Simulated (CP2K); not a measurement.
**GeH2Cl2O (SMILES [OH][GeH]([Cl])[Cl]): PM3**

What is the energy change on altering one bond length of GeH2Cl2O at PM3? 

Program for the calculation: CP2K 2026.2.

3 further runs of the same task are left out: 3 that didn't finish. Runs told in other sessions of the task aren't counted.

## (1) Starting point

GeH2Cl2O: 6 atoms, total charge 0, spin state singlet. As SMILES, `[OH][GeH]([Cl])[Cl]`. Geometry: relaxed at PBE0-D4/def2-TZVP. This is one conformer, not always the lowest.

Bond lengths: O1–Ge2 1.752 Å, Ge2–Cl3 2.137 Å, Ge2–Cl4 2.137 Å, O1–H5 0.961 Å, Ge2–H6 1.521 Å. Angles: O1–Ge2–Cl3 109.7°, O1–Ge2–Cl4 109.7°, Cl3–Ge2–Cl4 106.8°, O1–Ge2–H6 108.2°, Cl3–Ge2–H6 111.2°, Cl4–Ge2–H6 111.3°, Ge2–O1–H5 113.6°.

## (2) A single-point energy at PM3

gas.inp reads:

```
&global
    project gas
    run_type ENERGY
    print_level MEDIUM
&end global
&force_eval
    method Quickstep
    &dft
        charge 0
        multiplicity 1
        ! Quickstep
        &qs
            method PM3
            eps_default 1.0E-10
            &se
                &coulomb
                    cutoff [angstrom] 50
                    rc_range [angstrom] 0
                &end coulomb
                &exchange
                    cutoff [angstrom] 50
                    rc_range [angstrom] 0
                &end exchange
            &end se
        &end qs
        ! no periodic images
        &poisson
            periodic NONE
            poisson_solver ANALYTIC
        &end poisson
        &scf
            scf_guess ATOMIC
            eps_scf 1.0E-06
            max_scf 150
            added_mos 4
            &diagonalization
                algorithm STANDARD
            &end diagonalization
            &mixing
                method DIRECT_P_MIXING
                alpha 0.4
            &end mixing
        &end scf
        &print
            &moments
                periodic F
                reference COM
                max_moment 1
            &end moments
            &mo ON
                energies T
                occupation_numbers T
                ndigits 6
                &each
                    qs_scf 0
                &end each
                add_last NUMERIC
            &end mo
            &hirshfeld OFF
            &end hirshfeld
        &end print
    &end dft
    &subsys
        ! box in angstrom
        &cell
            abc [angstrom] 13.2 13 13.3
            periodic NONE
        &end cell
        &coord
            UNIT bohr
            O     -0.3042459     2.4396364    -1.1606698
            Ge    -0.1235881    -0.2811912     0.7160172
            Cl     3.6821314    -1.6300778     0.7968975
            Cl    -2.3666930    -3.2136682    -0.9210525
            H      0.2388614     2.1769645    -2.8742734
            H     -1.0469083     0.3872049     3.3555867
        &end coord
        &topology
            &center_coordinates
            &end center_coordinates
        &end topology
    &end subsys
&end force_eval
```

The run is started by

```
$ OMP_NUM_THREADS=1 cp2k.psmp gas.inp > gas.out
```

The log of the run:

```text
CP2K| version string:                                       CP2K version 2026.2
[...]
 GLOBAL| Method name                                                        CP2K
[...]
 GLOBAL| Run type                                                         ENERGY
[...]
                             - Atoms:                                          6
[...]
                             - Spherical basis functions:                     18
[...]
 Number of electrons:                                                         26
[...]
     1 P_Mix/Diag. 0.40E+00    0.0     0.74844767       -34.8916017908 -3.49E+01
[...]
    20 DIIS/Diag.  0.28E-06    0.0     0.00000067       -38.5354510793 -1.32E-11
  *** SCF run converged in    20 steps ***
  Core-core repulsion energy [eV]:                           1273.14651442802892
  Core Hamiltonian energy [eV]:                             -1631.79597871081046
  Two-electron integral energy [eV]:                        -1379.90697424390714
  Electronic energy [eV]:                                   -2321.74946583276414
  Total energy [eV]:                                        -1048.60295140473522
  Atomic reference energy [eV]:                              1043.39111792643484
  Heat of formation [kcal/mol]:                              -120.18774474068923
[...]
 SE_DIPOLE| Moment [Debye]          0.42168862      -1.09748565      -0.44429515
 SE_DIPOLE| Derivative [a.u.]       0.00000000       0.00000000       0.00000000
 ENERGY| Total FORCE_EVAL ( QS ) energy [hartree]            -38.535451079313091
[...]
```

It took 1.1 s on 1 thread of Intel Xeon Platinum 8259CL at 2.50GHz (Skylake/Cascade Lake), shared host; peak memory 0.19 GiB.

## (3) The distorted shape

job.inp reads:

```
&GLOBAL
 PROJECT_NAME job
 RUN_TYPE ENERGY
 PRINT_LEVEL MEDIUM
&END
&FORCE_EVAL
 METHOD QUICKSTEP
 &DFT
  &QS
   METHOD PM3
   EPS_DEFAULT 1.0E-10
   &SE
    &COULOMB
     CUTOFF [angstrom] 50
     RC_RANGE [angstrom] 0
    &END
    &EXCHANGE
     CUTOFF [angstrom] 50
     RC_RANGE [angstrom] 0
    &END
   &END
  &END
  &POISSON
   PERIODIC NONE
   POISSON_SOLVER ANALYTIC
  &END
  &SCF
   SCF_GUESS ATOMIC
   EPS_SCF 1.0E-06
   MAX_SCF 150
   ADDED_MOS 4
   &DIAGONALIZATION
    ALGORITHM STANDARD
   &END
   &MIXING
    METHOD DIRECT_P_MIXING
    ALPHA 0.4
   &END
  &END
  &PRINT
   &MOMENTS
    PERIODIC F
    REFERENCE COM
    MAX_MOMENT 1
   &END
   &MO ON
    ENERGIES T
    OCCUPATION_NUMBERS T
    NDIGITS 6
    &EACH
     QS_SCF 0
    &END
    ADD_LAST NUMERIC
   &END
   &HIRSHFELD OFF
   &END
  &END
 &END
 &SUBSYS
  &CELL
   ABC 14.2 13 13.3
   PERIODIC NONE
  &END
  &COORD
   UNIT bohr
   O     -2.2070546     3.1140608    -1.2011080
   Ge    -2.0263968     0.3932331     0.6755790
   Cl     3.6821314    -1.6300778     0.7968975
   Cl    -4.2695017    -2.5392439    -0.9614908
   H     -1.6639473     2.8513889    -2.9147117
   H     -2.9497170     1.0616292     3.3151484
  &END
  &TOPOLOGY
   &CENTER_COORDINATES
   &END
  &END
 &END
&END
```

The run is started by

```
$ OMP_NUM_THREADS=1 cp2k.psmp job.inp > job.out
```

The log of the run:

```text
CP2K| version string:                                       CP2K version 2026.2
[...]
 GLOBAL| Method name                                                        CP2K
[...]
 GLOBAL| Run type                                                         ENERGY
[...]
                             - Atoms:                                          6
[...]
                             - Spherical basis functions:                     18
[...]
 Number of electrons:                                                         26
[...]
     1 P_Mix/Diag. 0.40E+00    0.0     0.74725916       -34.9748436047 -3.50E+01
[...]
    23 DIIS/Diag.  0.13E-06    0.0     0.00000048       -38.4216181580 -1.56E-12
  *** SCF run converged in    23 steps ***
  Core-core repulsion energy [eV]:                           1143.60396922525706
  Core Hamiltonian energy [eV]:                             -1627.75838044621446
  Two-electron integral energy [eV]:                        -1122.70197773197856
  Electronic energy [eV]:                                   -2189.10936931220385
  Total energy [eV]:                                        -1045.50540008694679
  Atomic reference energy [eV]:                              1043.39111792643484
  Heat of formation [kcal/mol]:                               -48.75650875558333
[...]
 SE_DIPOLE| Moment [Debye]          3.44445341      -1.90195810       0.10723135
 SE_DIPOLE| Derivative [a.u.]       0.00000000       0.00000000       0.00000000
 ENERGY| Total FORCE_EVAL ( QS ) energy [hartree]            -38.421618157984391
[...]
```

Wall time 1 s (1 thread of Intel Xeon Platinum 8259CL at 2.50GHz (Skylake/Cascade Lake), shared host); peak memory 0.19 GiB.

## (4) Outcome

Level: PM3.

| quantity | value |
| --- | --- |
| first shape: total energy | -38.53545 Eh |
| first shape: dipole moment | 1.26 D |
| first shape: HOMO energy | -10.81 eV |
| first shape: LUMO energy | -1.15 eV |
| first shape: HOMO–LUMO gap | 9.66 eV |
| first shape: heat of formation | -120.2 kcal/mol |
| distorted shape: total energy | -38.42162 Eh |
| distorted shape: dipole moment | 3.94 D |
| distorted shape: HOMO energy | -9.56 eV |
| distorted shape: LUMO energy | -3.35 eV |
| distorted shape: HOMO–LUMO gap | 6.21 eV |
| distorted shape: heat of formation | -48.8 kcal/mol |
| energy change with the Ge2–Cl3 bond stretched from 2.137 to 3.206 Å | 3.098 eV |

What this shows: With the Ge2–Cl3 bond stretched from 2.137 to 3.206 Å the energy rises by 3.10 eV (299 kJ/mol). The first shape isn't relaxed at this level, so the change isn't measured from a minimum. A restricted reference can't describe the breaking bond well at this length.
